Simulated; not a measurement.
**TiOs2: a trial structure relaxed**

Where does TiOs2 go from the start given, marcasite type (Pnnm, No. 58)?

Program: an electronic-structure code. Level of theory: DFT PBE, scalar-relativistic, plane waves, PAW. These are calculated values, not measurements.

**1. Starting point**

The structure is orthorhombic, space group Pnnm (No. 58). Conventional cell: a = 4.323 Å, b = 5.277 Å, c = 3.294 Å, α = 90.00°, β = 90.00°, γ = 90.00°. Ti (site symmetry 2/m) is surrounded by 6 Os at 2.18 to 2.19 Å. Os (site symmetry m) has 1 Os at 2.15 Å and 3 Ti at 2.18 to 2.19 Å as nearest neighbours.

As a file:

```cif
data_structure
_symmetry_space_group_name_H-M 'Pnnm'
_symmetry_Int_Tables_number 58
_cell_length_a 4.3233
_cell_length_b 5.2766
_cell_length_c 3.2940
_cell_angle_alpha 90.000
_cell_angle_beta 90.000
_cell_angle_gamma 90.000
_cell_volume 75.14
loop_
_atom_site_label
_atom_site_type_symbol
_atom_site_symmetry_multiplicity
_atom_site_Wyckoff_symbol
_atom_site_fract_x
_atom_site_fract_y
_atom_site_fract_z
_atom_site_occupancy
Ti1 Ti 2 a 0.00000 0.00000 0.00000 1
Os1 Os 4 g 0.20040 0.37870 0.00000 1
```

This is candidate A: marcasite type (Pnnm, No. 58).

**2. Probe: one point at the start (candidate A)**

input.yaml reads:

```yaml
crystal:
  lattice:
    - [4.3233181083, 0.0, 0.0]
    - [0.0, 5.2765763871, 0.0]
    - [0.0, 0.0, 3.2939937096]
  atoms:
    - { symbol: Ti, position: [0.0, 0.0, 0.0] }
    - { symbol: Ti, position: [0.5, 0.5, 0.5] }
    - { symbol: Os, position: [0.2004, 0.3787, 0.0] }
    - { symbol: Os, position: [0.7996, 0.6213, 0.0] }
    - { symbol: Os, position: [0.7004, 0.1213, 0.5] }
    - { symbol: Os, position: [0.2996, 0.8787, 0.5] }
basis:
  ecutwfc: 420
kpoints:
  mp_grid: { grid: [4, 4, 6] }
hamiltonian:
  xc: pbe
scf:
  occupations: { method: gaussian, width: 0.1 }
  lower_state_search: "off"
output:
  forces: true
  stress: true
  eigenvalues: true
```

Command:

```bash
dft run input.yaml --threads 1 --pin off --max-ram 2560MiB --backend cpu --events-out ev --progress --plain --runs-dir out
```

Standard output, shortened:

```text
[...]
SCF converged after 6 iterations
Free energy (F): -50519.640993 eV
[...]
E sigma→0 (E₀):  -50519.629987 eV
Entropy (-TS):   -0.022011 eV (-3.669 meV/atom)
Fermi energy:    25.693983 eV
[...]
--- Forces (eV/Å), atoms counted from 1 ---
  atom   1  Ti     0.00000000     0.00000000     0.00000000
  atom   2  Ti     0.00000000    -0.00000000     0.00000000
  atom   3  Os     2.98730654    -3.19644634     0.00000000
  atom   4  Os    -2.98730654     3.19644634     0.00000000
  atom   5  Os     2.98730654     3.19644634     0.00000000
  atom   6  Os    -2.98730654    -3.19644634     0.00000000
[...]
--- Stress (GPa, compression-positive) ---
      144.023409       0.000000       0.000000
        0.000000     143.562885       0.000000
        0.000000       0.000000     126.257912
  P = ⅓ Tr σ = 137.9481 GPa (1379.481 kbar)
--- Band table (eV; the first three rows and the last of 36) ---
[...]
```

Wall time 3.4 s (1 thread of Intel Xeon 6975P-C (Granite Rapids), shared host); peak memory 0.45 GiB.

Read-out: pressure 137.9 GPa, largest force 4.38 eV/Å, gap on this mesh none (metal). With stress or forces this large, a rough relaxation on a coarse mesh goes ahead of the careful one.

**3. Rough relaxation on the coarse mesh (candidate A)**

Changes to input.yaml since step 2:

```diff
@@ -25 +25,6 @@
   eigenvalues: true
+relax:
+  adjacent_minimum: "off"
+  f_tol: 0.04
+  max_steps: 70
+  cell: { stress_tol: 0.4 }
```

Command:

```bash
dft run input.yaml --threads 1 --pin off --max-ram 2560MiB --backend cpu --events-out ev --progress --plain --runs-dir out
```

Standard output:

```text
Warning: RAYON_NUM_THREADS=1 ignored (pool sized by the plan → 1); use --threads N
Engine: dft, x86_64-unknown-linux-gnu
Pseudopotentials: kind: paw
Pseudopotential: Ti, paw, valence charge 12, recommended cutoff 420 eV (normal), Ti.paw
Pseudopotential: Os, paw, valence charge 16, recommended cutoff 420 eV (normal), Os.paw
Functional definition: PBE
  parameter kappa = 0.804
  parameter beta = 0.06672455060314922
  exchange = pbe_x(kappa = kappa, mu = beta*pi^2/3)
  correlation = pbe_c(beta = beta)
Crystal: 6 atoms, lattice volume = 75.144 Å³
Basis set: ecut = 420 eV, 1469 PW (Γ), exchange–correlation on 60×72×48 points (8 copies of the dense FFT grid, shifted against one another)
Bands: 53, of which v1, the nominal top of the filled ones, is band 44 counted from 1 (43 counted from 0)
Symmetry: 8 space group operations
Space group: Pnnm (ITA 58), of the structure as read, at distance tolerance 4.2e-5 Å
k-points: 36 of 96
Non-local potential: Ti, projectors of the file, l = 0: 3, l = 1: 2, l = 2: 3, l = 3: 1
Non-local potential: Os, projectors of the file, l = 0: 3, l = 1: 2, l = 2: 2, l = 3: 1
PAW form: soft (Blöchl's): semilocal exchange-correlation on the pseudo side does not see the compensation charge
PAW one-centre angular grid: Ti, 590 points (default); XC on 64 Gauss nodes
PAW one-centre angular grid: Os, 590 points (default); XC on 64 Gauss nodes
Initial density: superposition of atomic densities (neutral atoms: chi_scale 0, normalization atom), corrected by the library's trained network
Initial wavefunctions: pseudopotential atomic-orbital guess
Functional: x = pbe(κ = 0.804, μ = 0.2195149727645171), c = pbe(β = 0.06672455060314922)
SCF iter   1: F=—  HF=-50519.695499 eV  |F-HF|=—  |Δ(HF+E_count)|=         —  Δρ=1.99e-2  dr2=2.68e-1  ethr=1.77e-3  ⟨swp⟩=4.6  Hψ=6372  notcnv=0  defer=3
preconditioner: auto → Kerker (q_TF=auto, 2.801 Å⁻¹)  [metal: Δε(μ)=0.021 eV  Ē_g=6.156 eV  σ=0.100 eV  W_gap=0.12  n_scr=32 (ndim 8)  ℏωp=27.1 eV  f_vac=0.000  D(μ)=4.60/eV (n_scr^D=42)]
SCF iter   2: F=—  HF=-50519.656599 eV  |F-HF|=—  |Δ(HF+E_count)|=   3.89e-2  Δρ=1.05e-2  dr2=7.58e-2  ethr=3.04e-4  ⟨swp⟩=1.7  Hψ=2260  notcnv=0  defer=86
SCF iter   3: F=—  HF=-50519.641077 eV  |F-HF|=—  |Δ(HF+E_count)|=   1.55e-2  Δρ=1.07e-3  dr2=6.72e-4  ethr=8.61e-5  ⟨swp⟩=2.0  Hψ=2475  notcnv=0  defer=86
SCF iter   4: F=—  HF=-50519.641021 eV  |F-HF|=—  |Δ(HF+E_count)|=   5.53e-5  Δρ=2.02e-4  dr2=2.60e-5  ethr=7.64e-7  ⟨swp⟩=2.0  Hψ=2570  notcnv=0  defer=86
SCF iter   5: F=—  HF=-50519.640993 eV  |F-HF|=—  |Δ(HF+E_count)|=   2.83e-5  Δρ=5.17e-5  dr2=1.79e-6  ethr=2.95e-8  ⟨swp⟩=2.0  Hψ=2681  notcnv=0  defer=86
SCF iter   6: F=-50519.640993 eV  HF=-50519.640993 eV  |F-HF|=7.72e-9  |Δ(HF+E_count)|=   1.27e-7  Δρ=1.17e-5  dr2=8.20e-8  ethr=1.14e-10  ⟨swp⟩=8.7  Hψ=8258  notcnv=0
SCF 1 converged in 6 iterations: F = -50519.640993 eV  dr2 = 8.20e-8
relax step   1: F+E_penalty+E_count = -50519.64099298 eV  Δ(F+E_penalty+E_count) = +0.000e0 eV  max|allowed force component| = 3.196e0 eV/Å  Δτ_max = 0.0000 Å  P = +137.948 GPa  Ω = 75.144 Å³  (6 SCF iters, dr2 threshold 1.00e-7 eV, accepted)
[... from here on, the SCF cycles and remarks between the steps are left out ...]
relax step   2: F+E_penalty+E_count = -50526.58653404 eV  Δ(F+E_penalty+E_count) = -6.946e0 eV  max|allowed force component| = 2.686e-1 eV/Å  Δτ_max = 0.0405 Å  P = +61.797 GPa  Ω = 86.195 Å³  energy of the carried Pulay correction = -7.934e-3 eV  (7 SCF iters, dr2 threshold 6.00e-7 eV, accepted)
relax step   3: F+E_penalty+E_count = -50529.20014411 eV  Δ(F+E_penalty+E_count) = -2.614e0 eV  max|allowed force component| = 2.929e-1 eV/Å  Δτ_max = 0.0037 Å  P = +27.201 GPa  Ω = 95.406 Å³  energy of the carried Pulay correction = -1.377e-2 eV  (7 SCF iters, dr2 threshold 6.00e-7 eV, accepted)
relax step   4: F+E_penalty+E_count = -50530.24305184 eV  Δ(F+E_penalty+E_count) = -1.043e0 eV  max|allowed force component| = 5.200e-1 eV/Å  Δτ_max = 0.0105 Å  P = +9.344 GPa  Ω = 102.220 Å³  energy of the carried Pulay correction = -1.770e-2 eV  (7 SCF iters, dr2 threshold 6.00e-7 eV, accepted)
relax step   5: F+E_penalty+E_count = -50530.78426171 eV  Δ(F+E_penalty+E_count) = -5.412e-1 eV  max|allowed force component| = 6.573e-1 eV/Å  Δτ_max = 0.0343 Å  P = +3.728 GPa  Ω = 103.796 Å³  energy of the carried Pulay correction = -1.857e-2 eV  (6 SCF iters, dr2 threshold 6.00e-7 eV, accepted)
relax step   6: F+E_penalty+E_count = -50531.22853869 eV  Δ(F+E_penalty+E_count) = -4.443e-1 eV  max|allowed force component| = 3.178e-1 eV/Å  Δτ_max = 0.0340 Å  P = -0.749 GPa  Ω = 104.359 Å³  energy of the carried Pulay correction = -1.887e-2 eV  (6 SCF iters, dr2 threshold 6.00e-7 eV, accepted)
relax step   7: F+E_penalty+E_count = -50531.51517321 eV  Δ(F+E_penalty+E_count) = -2.866e-1 eV  max|allowed force component| = 3.296e-1 eV/Å  Δτ_max = 0.0171 Å  P = -2.288 GPa  Ω = 102.943 Å³  energy of the carried Pulay correction = -1.810e-2 eV  (6 SCF iters, dr2 threshold 6.00e-7 eV, accepted)
relax step   8: F+E_penalty+E_count = -50531.85018381 eV  Δ(F+E_penalty+E_count) = -3.350e-1 eV  max|allowed force component| = 5.834e-1 eV/Å  Δτ_max = 0.0453 Å  P = -3.028 GPa  Ω = 100.185 Å³  energy of the carried Pulay correction = -1.656e-2 eV  (6 SCF iters, dr2 threshold 6.00e-7 eV, accepted)
relax step   9: F+E_penalty+E_count = -50532.28070412 eV  Δ(F+E_penalty+E_count) = -4.305e-1 eV  max|allowed force component| = 1.025e0 eV/Å  Δτ_max = 0.0526 Å  P = -4.839 GPa  Ω = 96.888 Å³  energy of the carried Pulay correction = -1.465e-2 eV  (6 SCF iters, dr2 threshold 6.00e-7 eV, accepted)
relax step  10: F+E_penalty+E_count = -50532.82962806 eV  Δ(F+E_penalty+E_count) = -5.489e-1 eV  max|allowed force component| = 6.252e-1 eV/Å  Δτ_max = 0.0592 Å  P = -6.253 GPa  Ω = 93.019 Å³  energy of the carried Pulay correction = -1.232e-2 eV  (6 SCF iters, dr2 threshold 6.00e-7 eV, accepted)
relax step  11: F+E_penalty+E_count = -50533.46297811 eV  Δ(F+E_penalty+E_count) = -6.334e-1 eV  max|allowed force component| = 6.967e-1 eV/Å  Δτ_max = 0.0418 Å  P = -5.431 GPa  Ω = 88.624 Å³  energy of the carried Pulay correction = -9.535e-3 eV  (6 SCF iters, dr2 threshold 6.00e-7 eV, accepted)
relax step  12: F+E_penalty+E_count = -50534.16705740 eV  Δ(F+E_penalty+E_count) = -7.041e-1 eV  max|allowed force component| = 5.731e-1 eV/Å  Δτ_max = 0.0261 Å  P = -2.274 GPa  Ω = 84.197 Å³  energy of the carried Pulay correction = -6.580e-3 eV  (6 SCF iters, dr2 threshold 6.00e-7 eV, accepted)
relax step  13: F+E_penalty+E_count = -50534.07345161 eV  Δ(F+E_penalty+E_count) = +9.361e-2 eV  max|allowed force component| = 1.076e-1 eV/Å  Δτ_max = 0.0652 Å  P = +14.434 GPa  Ω = 78.960 Å³  energy of the carried Pulay correction = -2.868e-3 eV  (6 SCF iters, dr2 threshold 6.00e-7 eV, rejected (line search))
relax step  14: F+E_penalty+E_count = -50534.30790327 eV  Δ(F+E_penalty+E_count) = -1.408e-1 eV  max|allowed force component| = 1.604e-1 eV/Å  Δτ_max = 0.0965 Å  P = -1.795 GPa  Ω = 82.517 Å³  energy of the carried Pulay correction = -5.416e-3 eV  (7 SCF iters, accepted)
relax step  15: F+E_penalty+E_count = -50534.31850323 eV  Δ(F+E_penalty+E_count) = -1.060e-2 eV  max|allowed force component| = 2.773e-2 eV/Å  Δτ_max = 0.0334 Å  P = +1.069 GPa  Ω = 82.410 Å³  energy of the carried Pulay correction = -5.341e-3 eV  (6 SCF iters, dr2 threshold 6.00e-7 eV, accepted)
relax step  16: F+E_penalty+E_count = -50534.32021007 eV  Δ(F+E_penalty+E_count) = -1.707e-3 eV  max|allowed force component| = 1.598e-2 eV/Å  Δτ_max = 0.0013 Å  P = -0.035 GPa  Ω = 82.501 Å³  energy of the carried Pulay correction = -5.405e-3 eV  (6 SCF iters, dr2 threshold 6.00e-7 eV, accepted)
relax step  17: F+E_penalty+E_count = -50536.44968559 eV  Δ(F+E_penalty+E_count) = -2.129e0 eV  max|allowed force component| = 2.664e-2 eV/Å  Δτ_max = 0.0000 Å  P = +27.828 GPa  Ω = 82.501 Å³  stress off target by 5.19e1 GPa  SCF on the basis re-selected at this cell (its energy is not comparable with the rows above)  (7 SCF iters)
relax step  18: F+E_penalty+E_count = -50537.31979883 eV  Δ(F+E_penalty+E_count) = -8.701e-1 eV  max|allowed force component| = 1.730e-1 eV/Å  Δτ_max = 0.0085 Å  P = +12.835 GPa  Ω = 85.467 Å³  energy of the carried Pulay correction = -1.652e-3 eV  (6 SCF iters, dr2 threshold 6.00e-7 eV, accepted)
relax step  19: F+E_penalty+E_count = -50537.66907445 eV  Δ(F+E_penalty+E_count) = -3.493e-1 eV  max|allowed force component| = 1.788e-1 eV/Å  Δτ_max = 0.0926 Å  P = +3.528 GPa  Ω = 87.884 Å³  energy of the carried Pulay correction = -3.456e-3 eV  (6 SCF iters, dr2 threshold 6.00e-7 eV, accepted)
relax step  20: F+E_penalty+E_count = -50537.74811354 eV  Δ(F+E_penalty+E_count) = -7.904e-2 eV  max|allowed force component| = 1.371e-1 eV/Å  Δτ_max = 0.0319 Å  P = -0.284 GPa  Ω = 88.825 Å³  energy of the carried Pulay correction = -4.326e-3 eV  (6 SCF iters, dr2 threshold 6.00e-7 eV, accepted)
relax step  21: F+E_penalty+E_count = -50537.76455903 eV  Δ(F+E_penalty+E_count) = -1.645e-2 eV  max|allowed force component| = 1.186e-1 eV/Å  Δτ_max = 0.0416 Å  P = +0.236 GPa  Ω = 88.601 Å³  energy of the carried Pulay correction = -4.131e-3 eV  (6 SCF iters, dr2 threshold 6.00e-7 eV, accepted)
relax step  22: F+E_penalty+E_count = -50537.82925793 eV  Δ(F+E_penalty+E_count) = -6.470e-2 eV  max|allowed force component| = 2.823e-1 eV/Å  Δτ_max = 0.1999 Å  P = +2.649 GPa  Ω = 88.230 Å³  energy of the carried Pulay correction = -3.845e-3 eV  (6 SCF iters, dr2 threshold 6.00e-7 eV, accepted)
relax step  23: F+E_penalty+E_count = -50537.97083061 eV  Δ(F+E_penalty+E_count) = -1.416e-1 eV  max|allowed force component| = 4.916e-1 eV/Å  Δτ_max = 0.1958 Å  P = +0.705 GPa  Ω = 89.048 Å³  energy of the carried Pulay correction = -4.623e-3 eV  (6 SCF iters, dr2 threshold 6.00e-7 eV, accepted)
relax step  24: F+E_penalty+E_count = -50538.10399934 eV  Δ(F+E_penalty+E_count) = -1.332e-1 eV  max|allowed force component| = 1.960e-1 eV/Å  Δτ_max = 0.1948 Å  P = -4.288 GPa  Ω = 89.891 Å³  energy of the carried Pulay correction = -5.469e-3 eV  (6 SCF iters, dr2 threshold 6.00e-7 eV, accepted)
relax step  25: F+E_penalty+E_count = -50538.13231986 eV  Δ(F+E_penalty+E_count) = -2.832e-2 eV  max|allowed force component| = 3.537e-1 eV/Å  Δτ_max = 0.1998 Å  P = +1.114 GPa  Ω = 88.343 Å³  energy of the carried Pulay correction = -4.027e-3 eV  (6 SCF iters, dr2 threshold 6.00e-7 eV, accepted)
relax step  26: F+E_penalty+E_count = -50538.19476489 eV  Δ(F+E_penalty+E_count) = -6.245e-2 eV  max|allowed force component| = 1.394e-2 eV/Å  Δτ_max = 0.0381 Å  P = +0.693 GPa  Ω = 88.307 Å³  energy of the carried Pulay correction = -3.964e-3 eV  (6 SCF iters, dr2 threshold 6.00e-7 eV, accepted)
relax step  27: F+E_penalty+E_count = -50538.19760213 eV  Δ(F+E_penalty+E_count) = -2.837e-3 eV  max|allowed force component| = 2.751e-2 eV/Å  Δτ_max = 0.0094 Å  P = -0.183 GPa  Ω = 88.602 Å³  energy of the carried Pulay correction = -4.215e-3 eV  (6 SCF iters, dr2 threshold 6.00e-7 eV, accepted)
relax step  28: F+E_penalty+E_count = -50538.19801392 eV  Δ(F+E_penalty+E_count) = -4.118e-4 eV  max|allowed force component| = 4.890e-3 eV/Å  Δτ_max = 0.0032 Å  P = +0.063 GPa  Ω = 88.566 Å³  energy of the carried Pulay correction = -4.180e-3 eV  (6 SCF iters, dr2 threshold 5.50e-7 eV, accepted)
relax step  29: F+E_penalty+E_count = -50538.25112405 eV  Δ(F+E_penalty+E_count) = -5.311e-2 eV  max|allowed force component| = 6.797e-3 eV/Å  Δτ_max = 0.0000 Å  P = +1.161 GPa  Ω = 88.566 Å³  stress off target by 3.03e0 GPa  SCF on the basis re-selected at this cell (its energy is not comparable with the rows above)  (6 SCF iters)
relax step  30: F+E_penalty+E_count = -50538.26061325 eV  Δ(F+E_penalty+E_count) = -9.489e-3 eV  max|allowed force component| = 1.478e-2 eV/Å  Δτ_max = 0.0006 Å  P = +0.017 GPa  Ω = 88.929 Å³  energy of the carried Pulay correction = -1.403e-4 eV  (6 SCF iters, dr2 threshold 6.00e-7 eV, accepted)
relax step  31: F+E_penalty+E_count = -50538.26127746 eV  Δ(F+E_penalty+E_count) = -6.642e-4 eV  max|allowed force component| = 5.372e-3 eV/Å  Δτ_max = 0.0015 Å  P = -0.149 GPa  Ω = 88.971 Å³  energy of the carried Pulay correction = -1.561e-4 eV  (6 SCF iters, dr2 threshold 6.00e-7 eV, accepted)
relax step  32: F+E_penalty+E_count = -50538.26141582 eV  Δ(F+E_penalty+E_count) = -1.384e-4 eV  max|allowed force component| = 5.403e-3 eV/Å  Δτ_max = 0.0000 Å  P = -0.155 GPa  Ω = 88.971 Å³  stress off target by 1.82e-1 GPa  SCF on the basis re-selected at this cell (its energy is not comparable with the rows above)  (7 SCF iters)
basis re-selected at this cell: Δ(F+E_penalty+E_count) = -1.384e-4 eV, ΔP = -0.006 GPa vs the last step (what re-selecting the basis moved, of the pressure what is left beyond the Pulay correction that the steps carried, after the strain that the cell walked since its last selection, with what the two solves' SCF thresholds leave and, on support functions, any second-order correction that the steps lacked; it is no measure of the basis error at this ecutwfc). This SCF's stress stands 1.82e-1 GPa from its target on what of the cell is left free (relax.cell.stress_tol is 4.00e-1 GPa) and its largest allowed force component is 5.40e-3 eV/Å (relax.f_tol is 4.00e-2 eV/Å): within both
SCF converged after 7 iterations
Free energy (F): -50538.261416 eV
Harris-Foulkes:  -50538.261416 eV  (|F-HF|=2.18e-11)
Internal energy: -50538.226063 eV  (E = F + TS)
E sigma→0 (E₀):  -50538.243739 eV
Entropy (-TS):   -0.035353 eV (-5.892 meV/atom)
Fermi energy:    21.343249 eV
--- Per-component energies (eV) ---
  E_band       = -652.560150
  E_kinetic    = 2793.993445
  E_local      = -4969.364818  (includes V_loc(G=0)·N_el)
  E_nonlocal   = 6.573628
  E_hartree    = 2037.933879
  E_xc         = -1262.489079
  E_vxc        = -1381.082765  (∫ρ·V_xc dr)
  E_paw        = -38141.534534  (= ΣΔE_a)
  E_vpaw       = -1178.547350  (= ΣTr[D̂ρ^β])
  E_aug_tail   = -0.000051  (compensation charges beyond the density's cutoff)
  E_ewald      = -11003.338533
  E_smearing   = -0.035353  (= −TS)
  E_closure    = -0.000000  (closes the sum)
  Σ components = -50538.261416   (vs F -50538.261416, Δ=0.00e0)
--- Forces (eV/Å), atoms counted from 1 ---
  atom   1  Ti    -0.00000000     0.00000000     0.00000000
  atom   2  Ti     0.00000000     0.00000000     0.00000000
  atom   3  Os    -0.00063502     0.00540294     0.00000000
  atom   4  Os     0.00063502    -0.00540294     0.00000000
  atom   5  Os    -0.00063502    -0.00540294     0.00000000
  atom   6  Os     0.00063502     0.00540294     0.00000000
  max |Σ_I F_I| component: 2.60e-18 eV/Å
--- Stress (GPa, compression-positive) ---
       -0.182167       0.000000       0.000000
        0.000000      -0.107974       0.000000
        0.000000       0.000000      -0.174479
  P = ⅓ Tr σ = -0.1549 GPa (-1.549 kbar)
--- Band table (eV; the first three rows and the last of 36) ---
  k-point 0: bands = ["-64.7905", "-64.7816", "-64.7283", "-64.7194", "-35.2785", "-35.2763", "-24.3994", "-24.3777", "-24.3740", "-24.1968", "-24.1944", "-24.1214", "-24.1059", "-24.0234", "-23.9237", "-23.9197", "-23.9041", "-23.9014", "-11.6035", "-11.5992", "-11.5312", "-11.5144", "-11.2874", "-11.2857", "12.1736", "13.9705", "15.0861", "15.7505", "15.9041", "16.3375", "17.2124", "17.7046", "17.8224", "18.2419", "18.7428", "19.0843", "19.2492", "19.3119", "19.3532", "19.7838", "20.2702", "20.9586", "21.0913", "21.1274", "21.4196", "21.5096", "21.5217", "21.6803", "22.9559", "22.9953", "23.0110", "23.6329", "24.2950"]
[... 3 lines left out ...]
--- Relaxed structure (29 steps of the walk, 28 accepted, 3 SCFs on fresh bases) ---
  F+E_penalty+E_count = -50538.26141582 eV   max|allowed force component| = 5.403e-3 eV/Å   (the final SCF, on the basis selected at the relaxed cell)
  cell:  # Å, volume = 88.9707 Å³
    - [2.786227413341207, 0.0, 0.0]
    - [0.0, 8.352444589625083, 0.0]
    - [0.0, 0.0, 3.8231122800780666]
  atoms:
    - { symbol: Ti, position: [9.404253966450212e-19, -5.479321403103352e-19, 0.0] }
    - { symbol: Ti, position: [0.5, 0.49999999999999994, 0.49999999999999994] }
    - { symbol: Os, position: [0.00010083544802572694, 0.330320572210649, 0.0] }
    - { symbol: Os, position: [0.9998991645519745, 0.669679427789351, 0.0] }
    - { symbol: Os, position: [0.5001008354480257, 0.16967942778935108, 0.49999999999999994] }
    - { symbol: Os, position: [0.4998991645519741, 0.8303205722106496, 0.49999999999999994] }
```

Wall time 2.4 min (1 thread of Intel Xeon 6975P-C (Granite Rapids), shared host); peak memory 0.48 GiB.

Relaxation path:

```csv
step,energy from step 1 (eV/cell),largest force component (eV/Å),pressure (GPa),volume (Å³)
1,0.0000,3.1964,137.95,75.14
2,-6.9455,0.2686,61.80,86.20
3,-9.5592,0.2929,27.20,95.41
4,-10.6021,0.5200,9.34,102.22
5,-11.1433,0.6573,3.73,103.80
6,-11.5875,0.3178,-0.75,104.36
7,-11.8742,0.3296,-2.29,102.94
8,-12.2092,0.5834,-3.03,100.18
9,-12.6397,1.0248,-4.84,96.89
10,-13.1886,0.6252,-6.25,93.02
11,-13.8220,0.6967,-5.43,88.62
12,-14.5261,0.5731,-2.27,84.20
13,-14.4325,0.1076,14.43,78.96
14,-14.6669,0.1604,-1.79,82.52
15,-14.6775,0.0277,1.07,82.41
16,-14.6792,0.0160,-0.03,82.50
17,-16.8087,0.0266,27.83,82.50
18,-17.6788,0.1730,12.84,85.47
19,-18.0281,0.1788,3.53,87.88
20,-18.1071,0.1371,-0.28,88.82
21,-18.1236,0.1186,0.24,88.60
22,-18.1883,0.2823,2.65,88.23
23,-18.3298,0.4916,0.71,89.05
24,-18.4630,0.1960,-4.29,89.89
25,-18.4913,0.3537,1.11,88.34
26,-18.5538,0.0139,0.69,88.31
27,-18.5566,0.0275,-0.18,88.60
28,-18.5570,0.0049,0.06,88.57
29,-18.6101,0.0068,1.16,88.57
30,-18.6196,0.0148,0.02,88.93
31,-18.6203,0.0054,-0.15,88.97
32,-18.6204,0.0054,-0.15,88.97
```

Step 1 is the start. Steps 17, 29, 32 each repeat the geometry before them on a plane-wave basis chosen anew, so the energy can jump there without any move. Step 13 was tried and not accepted.

|  | before | after | change |
| --- | --- | --- | --- |
| a (Å) | 4.323 | 2.786 | -35.6 % |
| b (Å) | 5.277 | 8.352 | +58.3 % |
| c (Å) | 3.294 | 3.823 | +16.1 % |
| volume (Å³/atom) | 12.52 | 14.83 | +18.4 % |
| shortest distance (Å) | 2.154 | 2.719 | +26.2 % |
| space group (0.01 Å) | Pnnm | Immm | changed |

(Part 1 of 3 ends here.)
